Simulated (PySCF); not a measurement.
# C8H9+: a tour of settings, part 2 of 2

PySCF 2.14.0. Atoms count from 0. Earlier steps stand in the parts before.

## (6) Spin-spin couplings: PBE0/STO-3G in chloroform

The job: settings as JSON, then the geometry in Å.

```
{"job": {"kind": "j", "xc": "PBE0", "basis": "STO-3G", "solvent": "chloroform"}, "charge": 1, "multiplicity": 1}
C      2.452375    -1.170589     0.249461
C      1.360324    -0.360737     0.146448
C      1.500211     1.070261     0.206256
C      0.391207     1.865592     0.100183
C     -0.871813     1.287852    -0.068184
C     -1.062310    -0.107762    -0.128316
C     -2.433297    -0.658341    -0.299596
C      0.046868    -0.915925    -0.022361
H      2.365020    -2.246759     0.206580
H      3.445587    -0.764989     0.375797
H      2.484114     1.495010     0.336090
H      0.481819     2.940480     0.144556
H     -1.737261     1.931188    -0.156187
H     -2.430537    -1.744032    -0.293795
H     -3.084357    -0.303599     0.498194
H     -2.861237    -0.314921    -1.240602
H     -0.053711    -1.990700    -0.064434
```

With the program's defaults for keys left out, this is: PBE0/STO-3G indirect spin-spin coupling, non-relativistic, IEF-PCM chloroform.

What it wrote:

```text
coarse grid: 14272 points
cycle   1  E = -305.9910397678  dE =  1.551e+00  |g| = 1.948e-01  |ddm| = 5.557e+00
cycle   2  E = -305.9904603680  dE =  5.794e-04  |g| = 2.073e-01  |ddm| = 5.886e-01
cycle   3  E = -306.0051822607  dE = -1.472e-02  |g| = 5.661e-02  |ddm| = 3.604e-01
cycle   4  E = -306.0062523664  dE = -1.070e-03  |g| = 1.999e-02  |ddm| = 1.040e-01
cycle   5  E = -306.0063762466  dE = -1.239e-04  |g| = 4.877e-03  |ddm| = 3.000e-02
cycle   6  E = -306.0063837277  dE = -7.481e-06  |g| = 1.054e-03  |ddm| = 7.416e-03
final grid: 138016 points
cycle   7  E = -305.9785150759  dE = -1.262e-05  |g| = 2.765e-03  |ddm| = 1.501e-02
cycle   8  E = -305.9785158508  dE = -7.749e-07  |g| = 2.395e-03  |ddm| = 7.556e-03
cycle   9  E = -305.9785176604  dE = -1.810e-06  |g| = 8.235e-04  |ddm| = 4.402e-03
cycle  10  E = -305.9785179039  dE = -2.435e-07  |g| = 7.993e-05  |ddm| = 1.251e-03
cycle  11  E = -305.9785179058  dE = -1.900e-09  |g| = 3.000e-05  |ddm| = 1.444e-04
cycle  12  E = -305.9785179061  dE = -2.775e-10  |g| = 1.173e-05  |ddm| = 5.571e-05
converged SCF energy = -305.9785179061

Indirect spin-spin couplings (Hz)
  i      j    bonds     total        FC       PSO       DSO        SD
  0 C    1 C    1     44.794    51.232    -6.659     0.220         -
  0 C    2 C    2      3.139     2.438     0.721    -0.020         -
  0 C    3 C    3     -1.486    -1.662     0.258    -0.082         -
  0 C    4 C    4      8.067     8.151    -0.013    -0.071         -
  0 C    5 C    3     -0.505    -0.685     0.250    -0.071         -
  0 C    6 C    4      0.165     0.198     0.021    -0.054         -
  0 C    7 C    2      0.206    -0.465     0.687    -0.017         -
  0 C    8 H    1    129.591   130.594    -1.612     0.609         -
  0 C    9 H    1    129.660   130.665    -1.613     0.608         -
  0 C   10 H    3     -0.221    -0.160    -0.056    -0.005         -
  0 C   11 H    4      0.628     0.921     0.049    -0.343         -
  0 C   12 H    5     -4.321    -4.032     0.059    -0.348         -
  0 C   13 H    5     -0.251    -0.124     0.002    -0.128         -
  0 C   14 H    5     -0.444    -0.233     0.013    -0.224         -
  0 C   15 H    5     -0.466    -0.259     0.012    -0.220         -
  0 C   16 H    3      1.312     1.376    -0.081     0.017         -
  1 C    2 C    1     35.547    38.671    -3.413     0.288         -
  1 C    3 C    2     -1.550    -1.490    -0.075     0.014         -
  1 C    4 C    3      0.707     0.599     0.080     0.028         -
  1 C    5 C    2     -1.749    -1.725    -0.053     0.029         -
  1 C    6 C    3      1.693     1.734     0.016    -0.056         -
  1 C    7 C    1     37.440    40.582    -3.437     0.295         -
  1 C    8 H    2     -6.291    -4.651    -1.318    -0.322         -
  1 C    9 H    2     -6.337    -4.692    -1.322    -0.323         -
  1 C   10 H    2     -0.914    -0.072    -0.660    -0.183         -
  1 C   11 H    3      4.498     4.919     0.008    -0.429         -
  1 C   12 H    4      0.722     1.015     0.072    -0.365         -
  1 C   13 H    4     -0.189    -0.054     0.034    -0.169         -
  1 C   14 H    4     -0.749    -0.551     0.036    -0.233         -
  1 C   15 H    4     -0.855    -0.660     0.035    -0.229         -
  1 C   16 H    2     -1.576    -0.748    -0.676    -0.152         -
  2 C    3 C    1     43.270    49.320    -6.293     0.242         -
  2 C    4 C    2     -4.105    -5.014     0.917    -0.009         -
  2 C    5 C    3      2.950     2.843     0.095     0.013         -
  2 C    6 C    4     -0.549    -0.467    -0.019    -0.063         -
  2 C    7 C    2      1.597     2.525    -0.938     0.009         -
  2 C    8 H    3      4.258     4.644     0.066    -0.451         -
  2 C    9 H    3      1.358     1.167     0.115     0.076         -
  2 C   10 H    1    136.851   136.783    -0.913     0.981         -
  2 C   11 H    2     -4.658    -3.047    -1.258    -0.352         -
  2 C   12 H    3      4.688     5.078     0.093    -0.484         -
  2 C   13 H    5     -0.212     0.041    -0.003    -0.250         -
  2 C   14 H    5      0.398     0.629    -0.004    -0.227         -
  2 C   15 H    5      0.458     0.688    -0.003    -0.226         -
  2 C   16 H    3      0.692     1.280    -0.139    -0.450         -
  3 C    4 C    1     39.592    44.438    -5.094     0.248         -
  3 C    5 C    2     -3.418    -3.360    -0.062     0.004         -
  3 C    6 C    3      1.539     1.567     0.040    -0.068         -
  3 C    7 C    3      1.847     1.778     0.063     0.006         -
  3 C    8 H    4      1.712     2.002     0.052    -0.342         -
  3 C    9 H    4      1.231     1.401     0.078    -0.248         -
  3 C   10 H    2     -5.114    -3.544    -1.228    -0.342         -
  3 C   11 H    1    137.630   137.019    -0.366     0.977         -
  3 C   12 H    2     -3.770    -2.506    -0.991    -0.273         -
  3 C   13 H    4      0.158     0.455     0.021    -0.318         -
  3 C   14 H    4     -1.200    -1.004     0.012    -0.207         -
  3 C   15 H    4     -1.286    -1.085     0.011    -0.211         -
  3 C   16 H    4     -0.593    -0.204     0.026    -0.416         -
  4 C    5 C    1     37.804    42.520    -5.000     0.284         -
  4 C    6 C    2     -0.472    -0.341    -0.126    -0.005         -
  4 C    7 C    2     -0.518    -1.431     0.908     0.005         -
  4 C    8 H    5     -4.263    -3.986    -0.009    -0.268         -
  4 C    9 H    5     -4.304    -4.021    -0.016    -0.267         -
  4 C   10 H    3      5.278     5.665     0.095    -0.482         -
  4 C   11 H    2     -3.527    -2.168    -1.057    -0.303         -
  4 C   12 H    1    131.553   131.608    -1.029     0.974         -
  4 C   13 H    3      5.076     5.462     0.044    -0.429         -
  4 C   14 H    3      2.300     2.437    -0.167     0.030         -
  4 C   15 H    3      2.271     2.420    -0.159     0.010         -
  4 C   16 H    3      3.630     3.990     0.118    -0.478         -
  5 C    6 C    1     33.582    34.597    -1.252     0.238         -
  5 C    7 C    1     43.119    49.035    -6.203     0.287         -
  5 C    8 H    4      0.798     0.933     0.074    -0.209         -
  5 C    9 H    4      1.344     1.602     0.051    -0.310         -
  5 C   10 H    4     -1.067    -0.720     0.033    -0.380         -
  5 C   11 H    3      4.060     4.528    -0.036    -0.431         -
  5 C   12 H    2     -3.284    -2.117    -0.991    -0.176         -
  5 C   13 H    2     -4.825    -4.558    -0.186    -0.081         -
  5 C   14 H    2     -6.976    -6.933     0.004    -0.047         -
  5 C   15 H    2     -7.160    -7.137     0.021    -0.045         -
  5 C   16 H    2     -4.883    -3.427    -1.239    -0.217         -
  6 C    7 C    2     -0.801    -0.545    -0.245    -0.012         -
  6 C   11 H    4     -0.220     0.029     0.047    -0.295         -
  6 C   12 H    3      1.765     1.767    -0.064     0.061         -
  6 C   13 H    1    107.783   107.147    -0.097     0.733         -
  6 C   14 H    1    105.412   104.750    -0.072     0.733         -
  6 C   15 H    1    105.008   104.345    -0.070     0.733         -
  6 C   16 H    3      2.202     2.296    -0.125     0.032         -
  7 C    8 H    3      2.732     2.542     0.101     0.089         -
  7 C    9 H    3      5.673     6.059     0.055    -0.442         -
  7 C   10 H    3      0.585     1.173    -0.139    -0.450         -
  7 C   11 H    4     -1.201    -0.819     0.030    -0.411         -
  7 C   12 H    3      3.056     3.427     0.108    -0.480         -
  7 C   13 H    3      2.318     2.477    -0.305     0.146         -
  7 C   14 H    3      4.910     5.241    -0.024    -0.307         -
  7 C   15 H    3      4.895     5.218    -0.033    -0.290         -
  7 C   16 H    1    135.196   135.050    -0.910     1.057         -
  8 H    9 H    2     -7.917    -5.018     0.459    -3.358         -
  8 H   10 H    4     -1.071     0.350     0.211    -1.631         -
  8 H   11 H    5     -0.828     0.309     0.226    -1.362         -
  8 H   12 H    6      0.986     1.968     0.205    -1.187         -
  8 H   14 H    6     -0.419     0.131     0.129    -0.679         -
  8 H   15 H    6     -0.393     0.139     0.124    -0.655         -
  8 H   16 H    4      1.201     0.058    -0.372     1.515         -
  9 H   10 H    4      1.838     0.759    -0.341     1.419         -
  9 H   11 H    5     -0.918    -0.190     0.153    -0.881         -
  9 H   12 H    6      1.008     1.982     0.198    -1.171         -
  9 H   13 H    6     -0.592     0.072     0.140    -0.805         -
  9 H   14 H    6     -0.596     0.137     0.161    -0.894         -
  9 H   15 H    6     -0.592     0.136     0.159    -0.888         -
  9 H   16 H    4     -1.734    -0.334     0.193    -1.593         -
 10 H   11 H    3      5.597     6.293    -0.252    -0.444         -
 10 H   12 H    4     -1.156     0.385     0.249    -1.790         -
 10 H   13 H    6     -0.952    -0.033     0.211    -1.130         -
 10 H   14 H    6     -1.189    -0.312     0.195    -1.072         -
 10 H   15 H    6     -1.218    -0.341     0.195    -1.072         -
 10 H   16 H    4      0.423     1.952     0.298    -1.827         -
 11 H   12 H    3      4.890     5.393    -0.223    -0.280         -
 11 H   13 H    5     -0.659     0.405     0.248    -1.312         -
 11 H   14 H    5     -0.341     0.345     0.150    -0.836         -
 11 H   15 H    5     -0.336     0.369     0.154    -0.859         -
 11 H   16 H    5     -1.072     0.427     0.300    -1.799         -
 12 H   13 H    4     -1.773    -0.458     0.328    -1.642         -
 12 H   14 H    4     -0.297    -0.853    -0.235     0.791         -
 12 H   15 H    4     -0.448    -0.909    -0.208     0.669         -
 12 H   16 H    4     -0.300     1.293     0.293    -1.887         -
 13 H   14 H    2    -14.610   -12.619     0.562    -2.553         -
 13 H   15 H    2    -14.849   -12.870     0.561    -2.540         -
 13 H   16 H    4      1.015    -0.293    -0.467     1.775         -
 14 H   15 H    2    -18.051   -16.207     0.555    -2.400         -
 14 H   16 H    4     -2.722    -1.817     0.178    -1.083         -
 15 H   16 H    4     -2.773    -1.932     0.159    -0.999         -
```

Run time: 4.9 s. Hardware: 1 thread of Intel Xeon 6975P-C, shared host; peak memory 0.53 GiB.

A normal end doesn't make this result sound: the state lies near a triplet instability (lowest triplet Hessian root 0.037 Eh), which can inflate the couplings, so they are set aside; the basis STO-3G is minimal. Its HOMO lies at -8.12 eV, against -12.42 eV in step 2 (PBE0/pcSseg-1), a different level, so the two don't compare directly.

## (7) Summary of results

This closing draws on all 2 parts.

| quantity | value |
| --- | --- |
| 13C shifts against TMS (PBE0/pcSseg-1) | 209.4, 179.3, 162.8, 161.7, 155.9, 148.5, 141.2, 23.3 ppm |
| 1H shifts against TMS (PBE0/pcSseg-1, means over atoms taken as alike) | 9.41, 9.31, 8.76, 8.63, 8.58, 3.03 ppm |
| lowest singlet (PBE0/def2-SVPD) | 2.79 eV (444 nm), f = 0.024 |
| brightest single state of those computed | state 3, 4.52 eV, f = 0.261 |
| lowest triplet | 1.73 eV |
| property runs in this session | 5, of which 0 failed and 3 gave unsound results |

Single values in the summary come from the first run of each kind that ended normally (PBE0/pcSseg-1; PBE0/def2-SVPD), which need not be the best level. The most deshielded carbon is C0 (carbocation centre), at 209.4 ppm: the empty p orbital gives low-energy magnetic excitations and strong deshielding. The lowest singlet, at 2.79 eV, is HOMO→LUMO 0.98 and is weak; of the 6 states computed, the strongest absorption comes from state 3 at 4.52 eV (the last state computed is bright too, and its partners may lie past the list). State 1 absorbs in the visible (444 nm). The lowest triplet lies 1.06 eV below the lowest singlet (triplets in Tamm-Dancoff, singlets in full TDDFT).
